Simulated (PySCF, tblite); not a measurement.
# C₄H₁₃FGeSi₂: geometry, infrared bands and NMR shifts

Aim: predict the infrared bands and NMR shifts of C₄H₁₃FGeSi₂ (`C=C[C@](C)(F)[GeH2][SiH2][SiH3]`).

The runs use tblite 0.8.0 and PySCF 2.14.0, with density-fitted response routines of our own; the level of theory stands in each step. All values are computed, except where a source is named. Atoms are numbered from 0 throughout.

**1. The molecule as given**

21 atoms, charge 0, multiplicity 1; geometry from: force field or distance geometry start.

Bonds of the start (Å): C0–C1 1.29, C1–C2 1.49, C2–C3 1.53, C2–F4 1.39, C2–Ge5 1.93, Ge5–Si6 2.30, Si6–Si7 2.24, C0–H8 1.11, C0–H9 1.08, C1–H10 1.10, C3–H11 1.11, C3–H12 1.09, C3–H13 1.12, Ge5–H14 1.56, Ge5–H15 1.55, Si6–H16 1.49, Si6–H17 1.45, Si7–H18 1.47, Si7–H19 1.46, Si7–H20 1.48.

**2. Relaxing the molecule with GFN2-xTB**

The job: settings as JSON, then the geometry in Å.

```
{"job": {"kind": "relax", "xc": "GFN2-xTB", "basis": "xTB"}, "charge": 0, "multiplicity": 1}
C     -3.423000     0.466600     0.656300
C     -2.429900    -0.272300     1.026800
C     -1.267500    -0.670600     0.178800
C     -1.340200     0.124100    -1.121700
F     -1.346600    -2.038200    -0.042400
Ge     0.368800    -0.189500     1.088500
Si     1.910900     0.364900    -0.519700
Si     4.012200    -0.126400     0.067600
H     -4.233200     0.700700     1.374000
H     -3.565800     0.899000    -0.325100
H     -2.422800    -0.648200     2.062800
H     -0.561800    -0.295400    -1.799800
H     -2.300700    -0.051300    -1.604400
H     -1.140400     1.200600    -0.909400
H      0.106300     1.028200     2.025100
H      0.802500    -1.372300     1.997000
H      1.782400     1.822200    -0.774800
H      1.610700    -0.322800    -1.765100
H      4.098000    -1.185700     1.077800
H      4.736200    -0.545300    -1.125200
H      4.594800     1.128800     0.587200
```

Run with:

```
OMP_NUM_THREADS=1 python probes_run.py task.json out
```

One launch serves the whole session: the jobs run in the order shown.

What it wrote:

```text
step      E/eV     max force
  0    -686.85944    2.717
  1    -686.99379    2.585
  2    -687.08652    0.708
  3    -687.12676    0.589
  4    -687.16114    0.586
  5    -687.20129    0.531
  6    -687.22877    0.415
  7    -687.25733    0.368
  8    -687.28224    0.356
  9    -687.30038    0.317
 10    -687.31207    0.249
 11    -687.32240    0.250
 12    -687.33535    0.274
 13    -687.35082    0.374
 14    -687.36446    0.328
 15    -687.37334    0.185
 16    -687.37999    0.193
 17    -687.38669    0.204
 18    -687.39328    0.212
 19    -687.39962    0.184
 20    -687.40597    0.201
 21    -687.41248    0.195
 22    -687.41893    0.292
 23    -687.42479    0.266
 24    -687.42936    0.143
 25    -687.43282    0.144
 26    -687.43581    0.128
 27    -687.43864    0.152
 28    -687.44124    0.104
 29    -687.44355    0.121
 30    -687.44579    0.106
 31    -687.44816    0.116
 32    -687.45050    0.112
 33    -687.45273    0.119
 34    -687.45509    0.116
 35    -687.45774    0.121
 36    -687.46035    0.112
 37    -687.46235    0.095
 38    -687.46368    0.080
 39    -687.46464    0.078
 40    -687.46556    0.085
 41    -687.46667    0.078
 42    -687.46801    0.091
 43    -687.46951    0.099
 44    -687.47105    0.090
 45    -687.47265    0.095
 46    -687.47437    0.092
 47    -687.47618    0.093
 48    -687.47793    0.091
 49    -687.47946    0.083
 50    -687.48089    0.093
 51    -687.48235    0.088
 52    -687.48370    0.084
 53    -687.48484    0.075
 54    -687.48592    0.089
 55    -687.48718    0.124
 56    -687.48870    0.134
 57    -687.49002    0.102
 58    -687.49123    0.063
 59    -687.49204    0.062
 60    -687.49287    0.079
 61    -687.49383    0.086
 62    -687.49484    0.060
 63    -687.49569    0.061
 64    -687.49651    0.057
 65    -687.49744    0.068
 66    -687.49843    0.077
 67    -687.49914    0.053
 68    -687.49955    0.096
 69    -687.49999    0.050
 70    -687.50053    0.060
 71    -687.50130    0.097
 72    -687.50224    0.118
 73    -687.50328    0.095
 74    -687.50405    0.063
 75    -687.50456    0.039
 76    -687.50487    0.035
 77    -687.50519    0.051
 78    -687.50560    0.060
 79    -687.50604    0.054
 80    -687.50645    0.056
 81    -687.50686    0.059
 82    -687.50745    0.071
 83    -687.50836    0.098
 84    -687.50945    0.082
 85    -687.51027    0.071
 86    -687.51072    0.057
 87    -687.51101    0.053
 88    -687.51132    0.042
 89    -687.51170    0.034
 90    -687.51187    0.031
 91    -687.51204    0.028
 92    -687.51218    0.031
 93    -687.51234    0.033
 94    -687.51251    0.032
 95    -687.51269    0.026
 96    -687.51288    0.036
 97    -687.51305    0.032
 98    -687.51320    0.032
 99    -687.51337    0.032
100    -687.51356    0.029
101    -687.51374    0.031
102    -687.51391    0.041
103    -687.51412    0.042
104    -687.51441    0.049
105    -687.51480    0.041
106    -687.51525    0.041
107    -687.51565    0.037
108    -687.51599    0.037
109    -687.51631    0.055
110    -687.51682    0.066
111    -687.51741    0.065
112    -687.51805    0.066
113    -687.51872    0.066
114    -687.51942    0.061
115    -687.52011    0.059
116    -687.52072    0.054
117    -687.52120    0.050
118    -687.52158    0.044
119    -687.52187    0.045
120    -687.52223    0.064
121    -687.52278    0.070
122    -687.52364    0.057
123    -687.52406    0.046
124    -687.52441    0.040
125    -687.52475    0.043
126    -687.52516    0.044
127    -687.52552    0.041
128    -687.52576    0.038
129    -687.52595    0.041
130    -687.52619    0.047
131    -687.52666    0.044
132    -687.52707    0.042
133    -687.52733    0.029
134    -687.52745    0.021
135    -687.52752    0.021
136    -687.52759    0.022
137    -687.52770    0.025
138    -687.52784    0.028
139    -687.52797    0.032
140    -687.52808    0.027
141    -687.52817    0.023
142    -687.52826    0.027
143    -687.52837    0.027
144    -687.52850    0.030
145    -687.52864    0.031
146    -687.52880    0.039
147    -687.52898    0.030
148    -687.52916    0.024
149    -687.52931    0.023
150    -687.52941    0.021
151    -687.52949    0.023
152    -687.52957    0.017
153    -687.52965    0.014
154    -687.52971    0.015
155    -687.52977    0.019
156    -687.52984    0.021
157    -687.52994    0.022
158    -687.53005    0.023
159    -687.53016    0.021
160    -687.53024    0.018
161    -687.53032    0.021
162    -687.53043    0.026
163    -687.53055    0.022
164    -687.53068    0.030
165    -687.53082    0.034
166    -687.53095    0.029
167    -687.53108    0.028
168    -687.53118    0.021
169    -687.53126    0.019
170    -687.53132    0.016
171    -687.53141    0.023
172    -687.53149    0.025
173    -687.53159    0.028
174    -687.53166    0.025
175    -687.53171    0.015
176    -687.53175    0.015
177    -687.53179    0.017
178    -687.53184    0.016
179    -687.53190    0.018
180    -687.53197    0.017
181    -687.53202    0.014
182    -687.53205    0.011
183    -687.53207    0.011
184    -687.53209    0.011
185    -687.53213    0.014
186    -687.53216    0.017
187    -687.53220    0.016
188    -687.53225    0.014
189    -687.53229    0.016
190    -687.53233    0.015
191    -687.53237    0.018
192    -687.53240    0.015
193    -687.53244    0.014
194    -687.53247    0.011
195    -687.53250    0.012
196    -687.53252    0.011
197    -687.53255    0.012
198    -687.53258    0.014
199    -687.53260    0.016
200    -687.53263    0.018
201    -687.53266    0.014
202    -687.53268    0.014
203    -687.53271    0.011
204    -687.53274    0.014
205    -687.53277    0.016
206    -687.53280    0.014
207    -687.53283    0.012
208    -687.53286    0.013
209    -687.53289    0.016
210    -687.53293    0.017
211    -687.53298    0.015
212    -687.53302    0.013
213    -687.53306    0.013
214    -687.53309    0.016
215    -687.53312    0.014
216    -687.53315    0.010
217    -687.53318    0.011
218    -687.53319    0.009
```

It took 4.2 s on 1 thread of Arm Neoverse N1, shared host; peak memory 0.18 GiB.

Relaxation path: (not every step is listed)

```
step  energy from step 0 (eV)  largest force (eV/Å)
   0                   0.0000                2.7169
   1                  -0.1344                2.5854
   2                  -0.2271                0.7082
   3                  -0.2673                0.5890
   4                  -0.3017                0.5855
   5                  -0.3419                0.5314
   6                  -0.3693                0.4147
   7                  -0.3979                0.3676
   8                  -0.4228                0.3560
  28                  -0.5818                0.1036
  48                  -0.6185                0.0907
  68                  -0.6401                0.0961
  88                  -0.6519                0.0424
 108                  -0.6566                0.0371
 128                  -0.6663                0.0383
 148                  -0.6697                0.0236
 168                  -0.6717                0.0214
 188                  -0.6728                0.0144
 208                  -0.6734                0.0125
 213                  -0.6736                0.0128
 214                  -0.6737                0.0156
 215                  -0.6737                0.0141
 216                  -0.6737                0.0102
 217                  -0.6737                0.0110
 218                  -0.6738                0.0091
```

Distances of close pairs at the start and the end, largest changes first:

```
   bond  before (Å)  after (Å)  change (Å)
 C2–Ge5       1.933      2.029      +0.096
Si6–Si7       2.236      2.319      +0.082
Ge5–Si6       2.296      2.361      +0.065
Ge5–H14       1.558      1.519      -0.039
Ge5–H15       1.553      1.517      -0.036
  C0–H8       1.107      1.076      -0.031
  C0–C1       1.292      1.323      +0.031
 C3–H13       1.115      1.087      -0.028
```

The end geometry stands in the next job.

**3. Infrared spectrum with GFN2-xTB**

The job: settings as JSON, then the geometry in Å.

```
{"job": {"kind": "ir", "xc": "GFN2-xTB", "basis": "xTB"}, "charge": 0, "multiplicity": 1}
C     -3.320014     0.308735     1.257616
C     -2.382276    -0.585737     0.992458
C     -1.342159    -0.464271    -0.055035
C     -1.788600     0.216782    -1.332734
F     -0.912506    -1.768315    -0.395255
Ge     0.343378     0.362363     0.714410
Si     2.197293     0.191412    -0.738204
Si     4.175252    -0.259744     0.384624
H     -4.018923     0.165519     2.063559
H     -3.428882     1.216272     0.688263
H     -2.298330    -1.487223     1.586143
H     -1.009657     0.117234    -2.087595
H     -2.706370    -0.230408    -1.712525
H     -1.958116     1.273486    -1.142894
H     -0.085532     1.748339     1.165580
H      0.513752    -0.338484     2.049019
H      2.242552     1.453744    -1.493211
H      1.854322    -0.826436    -1.738395
H      4.016132    -1.336905     1.364928
H      5.245145    -0.655911    -0.533414
H      4.654618     0.916493     1.116893
```

What it wrote:

```text
mode    cm-1     km/mol
  1      -5.4      0.17
  2      14.5      0.03
  3      29.8      0.34
  4      44.7      0.17
  5      66.2      0.66
  6      89.8      0.88
  7     169.2      1.59
  8     176.0      1.74
  9     204.9      1.63
 10     256.9      6.09
 11     268.4     14.46
 12     296.7     33.43
 13     326.7     16.03
 14     339.6      8.08
 15     392.6      8.29
 16     444.7     19.27
 17     455.2      6.35
 18     460.9     14.23
 19     466.7      4.78
 20     501.9      1.17
 21     562.7     13.58
 22     590.3    952.63
 23     618.4     35.62
 24     673.9     42.46
 25     682.1     40.53
 26     772.5    554.04
 27     805.8    140.23
 28     807.2     50.69
 29     816.0    242.89
 30     835.3     44.01
 31     874.2    179.24
 32     876.8     17.26
 33     907.9     25.94
 34     998.3     20.96
 35    1007.0      3.62
 36    1086.4     32.79
 37    1102.3      4.98
 38    1209.7     17.78
 39    1283.0      1.64
 40    1391.1      8.88
 41    1413.6      4.73
 42    1478.7      3.75
 43    1484.3      5.32
 44    1694.1     34.35
 45    1837.0    356.59
 46    1915.7    516.05
 47    2170.0    243.70
 48    2204.7     94.11
 49    2232.8    388.33
 50    2239.9    292.10
 51    2245.7    339.50
 52    3009.4     38.10
 53    3014.2     22.79
 54    3032.7     15.21
 55    3053.2     20.21
 56    3105.3     17.30
 57    3129.4     46.11
```

It took 2.1 s on 1 thread of Arm Neoverse N1, shared host; peak memory 0.18 GiB.

Which atoms move in the most intense modes:

```
cm⁻¹  km/mol                                   atoms
 590   952.6  H16 29 %, H15 27 %, H17 19 %, H14 11 %
 772   554.0  H18 24 %, H19 23 %, H20 22 %, H16 11 %
1837   356.6                      H14 61 %, H15 37 %
1916   516.0                      H15 61 %, H14 37 %
2170   243.7                                H16 95 %
2233   388.3                                H20 88 %
2240   292.1                                H18 94 %
2246   339.5                                H19 94 %
```

(Continued in part 2 of 2.)
